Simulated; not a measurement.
# ThSb: a line through a two-coordinate scan, part 2 of 2

How does the energy of ThSb (Fm-3m, No. 225; 2 atoms in the cell) vary with volume per atom, at c/a of the conventional cell = 1.000?

DFT PBEsol, scalar-relativistic, plane waves, PAW. The steps go on from the part before.

## (7) Changing settings: mp_grid.shift [0.5, 0.5, 0.5], eigensolver.kind davidson

Contents of input.yaml:

```yaml
crystal:
  lattice:
    - [0.0, 3.2502800548, 3.2502800548]
    - [3.2502800548, 0.0, 3.2502800548]
    - [3.2502800548, 3.2502800548, 0.0]
  atoms:
    - { symbol: Th, position: [0.5, 0.5, 0.5] }
    - { symbol: Sb, position: [0.0, 0.0, 0.0] }
basis:
  ecutwfc: 420
kpoints:
  mp_grid: { grid: [14, 14, 14], shift: [0.5, 0.5, 0.5] }
hamiltonian:
  xc: pbesol
scf:
  occupations: { method: gaussian, width: 0.15 }
  eigensolver: { kind: davidson }
output:
  forces: true
  eigenvalues: true
  stress: true
```

Command:

```bash
> dft run input.yaml --threads 2 --pin off --max-ram 5120MiB --backend cpu --events-out ev --progress --plain --runs-dir out
```

Standard output, cut to the lines that bear on the results:

```text
Warning: crystal.symmetry: narrowed to the stabiliser of the k-point mesh — unitary ops 48 → 12; excluded 36 operations that carry a point of the 14×14×14 mesh (shift [0.5, 0.5, 0.5]) off the mesh (the run samples exactly the mesh kpoints.mp_grid names, as under crystal.symmetry.detect: [...]
Warning: RAYON_NUM_THREADS=2 ignored (pool sized by the plan → 2); use --threads N
[...]
Pseudopotentials: kind: paw
Pseudopotential: Th, paw, valence charge 12, recommended cutoff 420 eV (normal), Th.paw
Pseudopotential: Sb, paw, valence charge 15, recommended cutoff 420 eV (normal), Sb.paw
Functional definition: PBEsol
[...]
Crystal: 2 atoms, lattice volume = 68.674 Å³
Basis set: ecut = 420 eV, 1363 PW (Γ), exchange–correlation on 64×64×64 points (8 copies of the dense FFT grid, shifted against one another)
Bands: 18, of which v1, the nominal top of the filled ones, is band 14 counted from 1 (13 counted from 0)
Symmetry: 12 space group operations
k-points: 280 of 2744
[...]
SCF iter   1: F=—  HF=-19465.871903 eV  |F-HF|=—  |Δ(HF+E_count)|=         —  Δρ=1.92e-3  dr2=1.18e-3  ethr=1.77e-3  ⟨swp⟩=6.2  Hψ=23220  notcnv=0
[...]
SCF iter   6: F=-19465.874647 eV  HF=-19465.874647 eV  |F-HF|=5.92e-8  |Δ(HF+E_count)|=   2.46e-8  Δρ=9.61e-6  dr2=8.58e-8  ethr=2.77e-10  ⟨swp⟩=5.4  Hψ=26174  notcnv=0
[...]
SCF converged after 6 iterations
Free energy (F): -19465.874647 eV
[...]
E sigma→0 (E₀):  -19465.865032 eV
Entropy (-TS):   -0.019230 eV (-9.615 meV/atom)
Fermi energy:    11.633327 eV
[...]
--- Forces (eV/Å), atoms counted from 1 ---
  atom   1  Th     0.00000000    -0.00000000    -0.00000000
  atom   2  Sb    -0.00000000    -0.00000000    -0.00000000
[...]
--- Stress (GPa, compression-positive) ---
       -6.773145      -0.005882      -0.005882
       -0.005882      -6.773145      -0.005882
       -0.005882      -0.005882      -6.773145
  P = ⅓ Tr σ = -6.7731 GPa (-67.731 kbar)
--- Band table (eV; the first three rows and the last of 280) ---
  k-point 0: bands = ["-28.8454", "-16.9057", "-16.9057", "-16.8687", "-16.8687", "-16.8687", "-6.5809", "-6.5760", "-6.5760", "1.4584", "10.3878", "10.4271", "10.4271", "11.6526", "11.6690", "11.6690", "12.4711", "12.4711"]
[...]
```

Run time: 16 s. Hardware: 2 threads of Arm Neoverse V1, shared host; peak memory 0.49 GiB.

| run | ending | energy change | pressure (GPa) | gap (eV) | force (eV/Å) | cycles | time |
| --- | --- | --- | --- | --- | --- | --- | --- |
| step 6 | converged | 0 | -6.8 | 0.00 | 0.00 | 7 | 4.5 s |
| variant | converged | -0.1 meV/atom | -6.8 | 0.00 | 0.00 | 6 | 16 s |

Changing the k-point mesh and solver hardly moves the energy: -0.1 meV/atom. Cost: 6 SCF cycles against 7, 16 s against 4.5 s.

## (8) Point (35.13 Å³, 1.000)

Contents of input.yaml:

```yaml
crystal:
  lattice:
    - [0.0, 3.2750801216, 3.2750801216]
    - [3.2750801216, 0.0, 3.2750801216]
    - [3.2750801216, 3.2750801216, 0.0]
  atoms:
    - { symbol: Th, position: [0.5, 0.5, 0.5] }
    - { symbol: Sb, position: [0.0, 0.0, 0.0] }
basis:
  ecutwfc: 420
kpoints:
  mp_grid: { grid: [14, 14, 14] }
hamiltonian:
  xc: pbesol
scf:
  occupations: { method: gaussian, width: 0.15 }
output:
  forces: true
  stress: true
  eigenvalues: true
```

Command:

```bash
> dft run input.yaml --threads 2 --pin off --max-ram 5120MiB --backend cpu --events-out ev --progress --plain --runs-dir out
```

Standard output, cut to the lines that bear on the results:

```text
Warning: RAYON_NUM_THREADS=2 ignored (pool sized by the plan → 2); use --threads N
[...]
[... 4 set-up lines as earlier in the session ...]
[...]
Crystal: 2 atoms, lattice volume = 70.258 Å³
Basis set: ecut = 420 eV, 1363 PW (Γ), exchange–correlation on 64×64×64 points (8 copies of the dense FFT grid, shifted against one another)
Bands: 18, of which v1, the nominal top of the filled ones, is band 14 counted from 1 (13 counted from 0)
[... 1 set-up line as earlier in the session ...]
Space group: Fm-3m (ITA 225), of the structure as read, at distance tolerance 4.1e-5 Å
k-points: 104 of 2744
[...]
SCF iter   1: F=—  HF=-19465.803047 eV  |F-HF|=—  |Δ(HF+E_count)|=         —  Δρ=1.69e-3  dr2=8.90e-4  ethr=1.77e-3  ⟨swp⟩=4.6  Hψ=7963  notcnv=0
[...]
SCF iter   7: F=-19465.801522 eV  HF=-19465.801522 eV  |F-HF|=3.66e-8  |Δ(HF+E_count)|=   1.07e-7  Δρ=8.84e-6  dr2=3.31e-8  ethr=3.70e-10  ⟨swp⟩=6.1  Hψ=8016  notcnv=0
[...]
SCF converged after 7 iterations
Free energy (F): -19465.801522 eV
[...]
E sigma→0 (E₀):  -19465.791402 eV
Entropy (-TS):   -0.020240 eV (-10.120 meV/atom)
Fermi energy:    11.321855 eV
[...]
--- Forces (eV/Å), atoms counted from 1 ---
  atom   1  Th     0.00000000    -0.00000000    -0.00000000
  atom   2  Sb    -0.00000000     0.00000000    -0.00000000
[...]
--- Stress (GPa, compression-positive) ---
       -7.954184      -0.000000       0.000000
        0.000000      -7.954184       0.000000
        0.000000      -0.000000      -7.954184
  P = ⅓ Tr σ = -7.9542 GPa (-79.542 kbar)
--- Band table (eV; the first three rows and the last of 104) ---
  k-point 0: bands = ["-29.2300", "-17.2154", "-17.2154", "-17.1808", "-17.1808", "-17.1808", "-6.9501", "-6.9501", "-6.9501", "1.2045", "10.1622", "10.1622", "10.1622", "11.3506", "11.3506", "11.3506", "12.1050", "12.1050"]
[...]
```

Wall time 4 s (2 threads of Arm Neoverse V1, shared host); peak memory 0.43 GiB.

Energy on the map's scale: 109 meV/atom.

## (9) The run at (35.92 Å³, 1.000)

Changes to input.yaml since step 8:

```diff
@@ -2,5 +2,5 @@
   lattice:
-    - [0.0, 3.2750801216, 3.2750801216]
-    - [3.2750801216, 0.0, 3.2750801216]
-    - [3.2750801216, 3.2750801216, 0.0]
+    - [0.0, 3.2995101814, 3.2995101814]
+    - [3.2995101814, 0.0, 3.2995101814]
+    - [3.2995101814, 3.2995101814, 0.0]
   atoms:
```

Command:

```bash
> dft run input.yaml --threads 2 --pin off --max-ram 5120MiB --backend cpu --events-out ev --progress --plain --runs-dir out
```

Standard output, cut to the lines that bear on the results:

```text
[...]
SCF converged after 7 iterations
Free energy (F): -19465.717686 eV
[...]
E sigma→0 (E₀):  -19465.707277 eV
Entropy (-TS):   -0.020817 eV (-10.408 meV/atom)
Fermi energy:    11.026259 eV
[...]
--- Forces (eV/Å), atoms counted from 1 ---
  atom   1  Th     0.00000000    -0.00000000    -0.00000000
  atom   2  Sb    -0.00000000     0.00000000     0.00000000
[...]
--- Stress (GPa, compression-positive) ---
       -8.980082       0.000000       0.000000
        0.000000      -8.980082       0.000000
       -0.000000      -0.000000      -8.980082
  P = ⅓ Tr σ = -8.9801 GPa (-89.801 kbar)
--- Band table (eV; the first three rows and the last of 104) ---
  k-point 0: bands = ["-29.5990", "-17.5137", "-17.5137", "-17.4813", "-17.4813", "-17.4813", "-7.3094", "-7.3094", "-7.3094", "0.9766", "9.8672", "9.8672", "9.8672", "11.0604", "11.0604", "11.0604", "11.7810", "11.7810"]
[...]
```

Run time: 4.8 s. Hardware: 2 threads of Arm Neoverse V1, shared host; peak memory 0.43 GiB.

On the map this point reads 151 meV/atom.

## (10) The run at (36.71 Å³, 1.000)

Changes to input.yaml since step 9:

```diff
@@ -2,5 +2,5 @@
   lattice:
-    - [0.0, 3.2995101814, 3.2995101814]
-    - [3.2995101814, 0.0, 3.2995101814]
-    - [3.2995101814, 3.2995101814, 0.0]
+    - [0.0, 3.3235837336, 3.3235837336]
+    - [3.3235837336, 0.0, 3.3235837336]
+    - [3.3235837336, 3.3235837336, 0.0]
   atoms:
```

Command:

```bash
> dft run input.yaml --threads 2 --pin off --max-ram 5120MiB --backend cpu --events-out ev --progress --plain --runs-dir out
```

Standard output, cut to the lines that bear on the results:

```text
Warning: RAYON_NUM_THREADS=2 ignored (pool sized by the plan → 2); use --threads N
[...]
[... 4 set-up lines as earlier in the session ...]
[...]
Crystal: 2 atoms, lattice volume = 73.426 Å³
Basis set: ecut = 420 eV, 1459 PW (Γ), exchange–correlation on 64×64×64 points (8 copies of the dense FFT grid, shifted against one another)
Bands: 18, of which v1, the nominal top of the filled ones, is band 14 counted from 1 (13 counted from 0)
[... 1 set-up line as earlier in the session ...]
Space group: Fm-3m (ITA 225), of the structure as read, at distance tolerance 4.2e-5 Å
k-points: 104 of 2744
[...]
SCF iter   1: F=—  HF=-19465.625847 eV  |F-HF|=—  |Δ(HF+E_count)|=         —  Δρ=1.67e-3  dr2=8.72e-4  ethr=1.77e-3  ⟨swp⟩=4.5  Hψ=7941  notcnv=0
[...]
SCF iter   7: F=-19465.624413 eV  HF=-19465.624413 eV  |F-HF|=6.82e-8  |Δ(HF+E_count)|=   1.72e-7  Δρ=1.17e-5  dr2=6.18e-8  ethr=3.70e-10  ⟨swp⟩=3.9  Hψ=8248  notcnv=0
[...]
SCF converged after 7 iterations
Free energy (F): -19465.624413 eV
[...]
E sigma→0 (E₀):  -19465.613697 eV
Entropy (-TS):   -0.021432 eV (-10.716 meV/atom)
Fermi energy:    10.742126 eV
[...]
--- Forces (eV/Å), atoms counted from 1 ---
  atom   1  Th     0.00000000    -0.00000000    -0.00000000
  atom   2  Sb    -0.00000000     0.00000000    -0.00000000
[...]
--- Stress (GPa, compression-positive) ---
       -9.866460      -0.000000       0.000000
        0.000000      -9.866460      -0.000000
       -0.000000       0.000000      -9.866460
  P = ⅓ Tr σ = -9.8665 GPa (-98.665 kbar)
--- Band table (eV; the first three rows and the last of 104) ---
  k-point 0: bands = ["-29.9532", "-17.8006", "-17.8006", "-17.7702", "-17.7702", "-17.7702", "-7.6547", "-7.6547", "-7.6547", "0.7584", "9.5845", "9.5845", "9.5845", "10.7815", "10.7815", "10.7815", "11.4703", "11.4703"]
[...]
```

It took 4.2 s on 2 threads of Arm Neoverse V1, shared host; peak memory 0.43 GiB.

On the map this point reads 198 meV/atom.

## (11) Results

This closing draws on all 2 parts.

| volume per atom (Å³) | step | energy (meV/atom) | slope (meV/atom per Å³) | pressure (GPa) |
| --- | --- | --- | --- | --- |
| 30.38 | – | 6 | −15 | 2.4 |
| 31.17 | – | 0 | 0 | 0.0 |
| 31.96 | 3 | 5 | 13 | −2.0 |
| 32.75 | 4 | 20 | 24 | −3.8 |
| 33.55 | 5 | 43 | 34 | −5.4 |
| 34.34 | 6 | 73 | 42 | −6.8 |
| 35.13 | 8 | 109 | 50 | −8.0 |
| 35.92 | 9 | 151 | 56 | −9.0 |
| 36.71 | 10 | 198 | 62 | −9.9 |

Energies count from the relaxed crystal. Rows without a step come from runs not printed here or follow by symmetry. Slopes come from the forces (and the stress, where the cell changes), not from differences of energies.

```
                                                                                       run        outcome
step 7, run with mp_grid.shift [0.5, 0.5, 0.5], eigensolver.kind davidson (against step 6)  -0.1 meV/atom
```

In words: Along the line the energy is lowest at 31.17 Å³, 0 meV/atom from the zero. Energies and slopes round the minimum, fitted together, put the minimum at 31.178 Å³, with a curvature of about 17 meV/atom per (Å³)². V·d²E/dV² there is about 87 GPa, a bulk modulus under this line's constraint. The highest point computed, at 36.71 Å³, lies 198 meV/atom above the lowest. This is one cut through a surface in two coordinates; it holds the lowest point sampled, which need not be a minimum. The runs treat Sb, Th without spin-orbit coupling.
